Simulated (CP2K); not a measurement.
# PM3 run of C2H7FO2Si (SMILES CO[SiH](F)CO)

What is the energy change on altering one bond length of C2H7FO2Si at PM3? The job is set up through an ASE script.

The calculation is run with CP2K 2026.2.

5 further runs of the same task are left out: 1 that didn't finish, 4 set aside as unsound or not needed.

## (1) The system as given

C2H7FO2Si has 13 atoms, charge 0, and is taken as a singlet. SMILES: `CO[SiH](F)CO`. The shape comes from a force field and isn't a relaxed structure. This is one conformer, not always the lowest.

Bond lengths: C1–O2 1.359 Å, O2–Si3 1.656 Å, Si3–F4 1.535 Å, Si3–C5 1.911 Å, C5–O6 1.460 Å, C1–H7 1.074 Å, C1–H8 1.133 Å, C1–H9 1.175 Å, Si3–H10 1.462 Å, C5–H11 1.064 Å, C5–H12 1.111 Å, O6–H13 1.003 Å. Some angles: C1–O2–Si3 115.5°, O2–Si3–F4 110.9°, O2–Si3–C5 111.6°, F4–Si3–C5 106.2°, Si3–C5–O6 118.0°, O2–C1–H7 114.7°, O2–C1–H8 112.4°, O2–C1–H9 107.6°, O2–Si3–H10 109.2°, F4–Si3–H10 109.8°.

## (2) Energy and forces at PM3

The input, run.py:

```python
import numpy as np
from ase import Atoms
from ase.calculators.cp2k import CP2K

atoms = Atoms(['C', 'O', 'Si', 'F', 'C', 'O', 'H', 'H', 'H', 'H', 'H', 'H', 'H'],
              positions=[(-1.941800, 1.024700, -0.399800),
                         (-0.757300, 0.747100, 0.205200),
                         (0.137100, -0.457700, -0.496100),
                         (-0.699800, -1.733500, -0.668200),
                         (1.633400, -0.945400, 0.588100),
                         (2.505300, 0.119600, 1.073600),
                         (-2.650200, 0.217900, -0.389300),
                         (-1.805600, 1.434700, -1.447300),
                         (-2.448400, 1.900800, 0.197700),
                         (0.618400, -0.003100, -1.799200),
                         (2.246200, -1.650600, 0.079300),
                         (1.275100, -1.450900, 1.509900),
                         (1.908100, 0.761800, 1.560900)])
atoms.set_cell([17.2, 15.6, 15.4])
atoms.center()
inp = """
&FORCE_EVAL
    METHOD Quickstep
    &DFT
        &QS
            METHOD PM3
            EPS_DEFAULT 1.0E-10
            &SE
                &COULOMB
                    CUTOFF [angstrom] 50
                    RC_RANGE [angstrom] 0
                &END COULOMB
                &EXCHANGE
                    CUTOFF [angstrom] 50
                    RC_RANGE [angstrom] 0
                &END EXCHANGE
            &END SE
        &END QS
        # isolated system
        &POISSON
            PERIODIC NONE
            POISSON_SOLVER ANALYTIC
        &END POISSON
        # SCF settings
        &SCF
            SCF_GUESS ATOMIC
            EPS_SCF 1.0E-07
            MAX_SCF 30
            &OT
                MINIMIZER DIIS
                PRECONDITIONER FULL_SINGLE_INVERSE
            &END OT
            &OUTER_SCF
                EPS_SCF 1.0E-07
                MAX_SCF 8
            &END OUTER_SCF
        &END SCF
        &PRINT
            &MOMENTS
                PERIODIC F
                REFERENCE COM
                MAX_MOMENT 1
            &END MOMENTS
            &MO_CUBES
                NLUMO 3
                NHOMO -1
                WRITE_CUBE F
            &END MO_CUBES
            &HIRSHFELD OFF
            &END HIRSHFELD
        &END PRINT
    &END DFT
    # atoms, cell and kinds
    &SUBSYS
    &END SUBSYS
&END FORCE_EVAL
"""
cp2k = CP2K(command="cp2k.psmp -s", label="mol", inp=inp, basis_set=None, basis_set_file=None, potential_file=None, pseudo_potential=None, xc=None, cutoff=None, max_scf=None, charge=None, uks=False,
            force_eval_method=None, print_level="LOW", poisson_solver=None, stress_tensor=False)
atoms.calc = cp2k
print("E / eV:", round(atoms.get_potential_energy(), 6))
forces = atoms.get_forces()
print(np.array2string(forces, precision=5, suppress_small=True))
print("largest force / (eV/A): %.4f" % np.linalg.norm(forces, axis=1).max())
```

The run is started by

```bash
OMP_NUM_THREADS=1 python run.py
```

The log of the run:

```text
E / eV: -1448.050505
[[-1.65277  3.17462 -0.35203]
 [-0.15288  0.81932  1.45832]
 [ 2.51291  0.48152 -0.32157]
 [-1.48563 -2.01147 -0.18819]
 [ 0.27938  2.21968  2.31385]
 [-2.54701  0.03735  0.16127]
 [-0.32544 -0.67522 -0.09775]
 [-0.11834 -0.53094  0.83836]
 [ 0.97355 -1.43511 -0.85289]
 [ 0.29226  0.18552 -0.71315]
 [ 0.92975 -0.53026 -0.67854]
 [-0.09207 -0.04695 -0.22293]
 [ 1.38629 -1.68807 -1.34475]]
largest force / (eV/A): 3.5964
```

mol.out (excerpt; [...] marks lines left out):

```text
CP2K| version string:                                       CP2K version 2026.2
[...]
 GLOBAL| Method name                                                        CP2K
[...]
 GLOBAL| Run type                                                   ENERGY_FORCE
[...]
 *** WARNING in qs_kind_types.F:2264 :: Information provided in the input ***
 *** file regarding BASIS for KIND <C> will be ignored!                   ***
 *** WARNING in qs_kind_types.F:2264 :: Information provided in the input ***
 *** file regarding BASIS for KIND <O> will be ignored!                   ***
 *** WARNING in qs_kind_types.F:2264 :: Information provided in the input ***
 *** file regarding BASIS for KIND <Si> will be ignored!                  ***
 *** WARNING in qs_kind_types.F:2264 :: Information provided in the input ***
 *** file regarding BASIS for KIND <F> will be ignored!                   ***
 *** WARNING in qs_kind_types.F:2264 :: Information provided in the input ***
[... 69 lines left out ...]
  Step     Update method      Time    Convergence         Total energy    Change
[...]
  *** SCF run converged in    20 steps ***
[...]
 SE_DIPOLE| Moment [Debye]          1.32773981       0.12062722       0.46854640
 SE_DIPOLE| Derivative [a.u.]       0.00000000       0.00000000       0.00000000
 *** WARNING in qs_scf_post_se.F:140 :: Printing of MO cube files not ***
 *** implemented for Semi-Empirical method.                           ***
 ENERGY| Total FORCE_EVAL ( QS ) energy [hartree]            -53.214879200424136
[...]
```

It took 1.2 s on 1 thread of Arm Neoverse V1, shared host.

## (3) The distorted shape

The input, cp2k_ase.py:

```python
import numpy as np
from ase import Atoms
from ase.calculators.cp2k import CP2K

atoms = Atoms(['C', 'O', 'Si', 'F', 'C', 'O', 'H', 'H', 'H', 'H', 'H', 'H', 'H'],
              positions=[(-1.693871, 1.307067, -0.403475),
                         (-0.509371, 1.029467, 0.201525),
                         (0.385029, -0.175333, -0.499775),
                         (-0.451871, -1.451133, -0.671875),
                         (1.881329, -0.663033, 0.584425),
                         (2.753229, 0.401967, 1.069925),
                         (-2.650200, 0.217900, -0.389300),
                         (-1.557671, 1.717067, -1.450975),
                         (-2.200471, 2.183167, 0.194025),
                         (0.866329, 0.279267, -1.802875),
                         (2.494129, -1.368233, 0.075625),
                         (1.523029, -1.168533, 1.506225),
                         (2.156029, 1.044167, 1.557225)])
atoms.set_cell([17.4, 15.6, 15.4])
atoms.center()
cp2k_input = """
&FORCE_EVAL
   METHOD Quickstep
   &DFT
      &QS
         METHOD PM3
         EPS_DEFAULT 1.0E-10
         &SE
            &COULOMB
               CUTOFF [angstrom] 50
               RC_RANGE [angstrom] 0
            &END COULOMB
            &EXCHANGE
               CUTOFF [angstrom] 50
               RC_RANGE [angstrom] 0
            &END EXCHANGE
         &END SE
      &END QS
      &POISSON
         PERIODIC NONE
         POISSON_SOLVER ANALYTIC
      &END POISSON
      &SCF
         SCF_GUESS ATOMIC
         EPS_SCF 1.0E-07
         MAX_SCF 30
         &OT
            MINIMIZER DIIS
            PRECONDITIONER FULL_SINGLE_INVERSE
         &END OT
         &OUTER_SCF
            EPS_SCF 1.0E-07
            MAX_SCF 8
         &END OUTER_SCF
      &END SCF
      &PRINT
         &MOMENTS
            PERIODIC F
            REFERENCE COM
            MAX_MOMENT 1
         &END MOMENTS
         &MO_CUBES
            NLUMO 3
            NHOMO -1
            WRITE_CUBE F
         &END MO_CUBES
         &HIRSHFELD OFF
         &END HIRSHFELD
      &END PRINT
   &END DFT
   &SUBSYS
   &END SUBSYS
&END FORCE_EVAL
"""
cp2k = CP2K(command="cp2k.psmp -s", label="molecule", inp=cp2k_input, basis_set=None, basis_set_file=None, potential_file=None, pseudo_potential=None, xc=None, cutoff=None, max_scf=None, charge=None, uks=False,
            force_eval_method=None, print_level="LOW", poisson_solver=None, stress_tensor=False)
atoms.calc = cp2k
print("E / eV:", round(atoms.get_potential_energy(), 6))
forces = atoms.get_forces()
print(np.array2string(forces, precision=5, suppress_small=True))
print("largest force / (eV/A): %.4f" % np.linalg.norm(forces, axis=1).max())
```

The run is started by

```bash
OMP_NUM_THREADS=1 python cp2k_ase.py
```

The log of the run:

```text
E / eV: -1447.00496
[[-4.22375 -0.39595 -0.08952]
 [-0.72105  0.82124  1.22738]
 [ 2.44712  0.45308 -0.33889]
 [-1.47541 -1.99219 -0.18266]
 [ 0.27522  2.22086  2.31592]
 [-2.54603  0.03991  0.16033]
 [ 3.07135  3.23573 -0.10085]
 [-0.21054 -0.68232  0.8145 ]
 [ 0.86594 -1.62485 -0.85253]
 [ 0.29157  0.1918  -0.7091 ]
 [ 0.9296  -0.53052 -0.67918]
 [-0.0915  -0.04741 -0.22281]
 [ 1.38748 -1.68936 -1.34258]]
largest force / (eV/A): 4.4624
```

molecule.out (excerpt; [...] marks lines left out):

```text
CP2K| version string:                                       CP2K version 2026.2
[...]
 GLOBAL| Method name                                                        CP2K
[...]
 GLOBAL| Run type                                                   ENERGY_FORCE
[...]
 *** WARNING in qs_kind_types.F:2264 :: Information provided in the input ***
 *** file regarding BASIS for KIND <C> will be ignored!                   ***
 *** WARNING in qs_kind_types.F:2264 :: Information provided in the input ***
 *** file regarding BASIS for KIND <O> will be ignored!                   ***
 *** WARNING in qs_kind_types.F:2264 :: Information provided in the input ***
 *** file regarding BASIS for KIND <Si> will be ignored!                  ***
 *** WARNING in qs_kind_types.F:2264 :: Information provided in the input ***
 *** file regarding BASIS for KIND <F> will be ignored!                   ***
 *** WARNING in qs_kind_types.F:2264 :: Information provided in the input ***
[... 69 lines left out ...]
  Step     Update method      Time    Convergence         Total energy    Change
[...]
  *** SCF run converged in    20 steps ***
[...]
 SE_DIPOLE| Moment [Debye]          1.12275151      -0.00549308       0.46579020
 SE_DIPOLE| Derivative [a.u.]       0.00000000       0.00000000       0.00000000
 *** WARNING in qs_scf_post_se.F:140 :: Printing of MO cube files not ***
 *** implemented for Semi-Empirical method.                           ***
 ENERGY| Total FORCE_EVAL ( QS ) energy [hartree]            -53.176456146288388
[...]
```

Run time: 1.3 s. Hardware: 1 thread of Arm Neoverse V1, shared host.

## (4) Outcome

At PM3:

| quantity | value |
| --- | --- |
| first shape: total energy | -53.21488 Eh |
| first shape: dipole moment | 1.41 D |
| first shape: heat of formation | -202.2 kcal/mol |
| distorted shape: total energy | -53.17646 Eh |
| distorted shape: dipole moment | 1.22 D |
| distorted shape: heat of formation | -178.0 kcal/mol |
| energy change with the C1–H7 bond stretched from 1.074 to 1.450 Å | 1.046 eV |

With the C1–H7 bond stretched from 1.074 to 1.450 Å the energy rises by 1.05 eV (101 kJ/mol). The first shape isn't relaxed at this level, so the change isn't measured from a minimum.
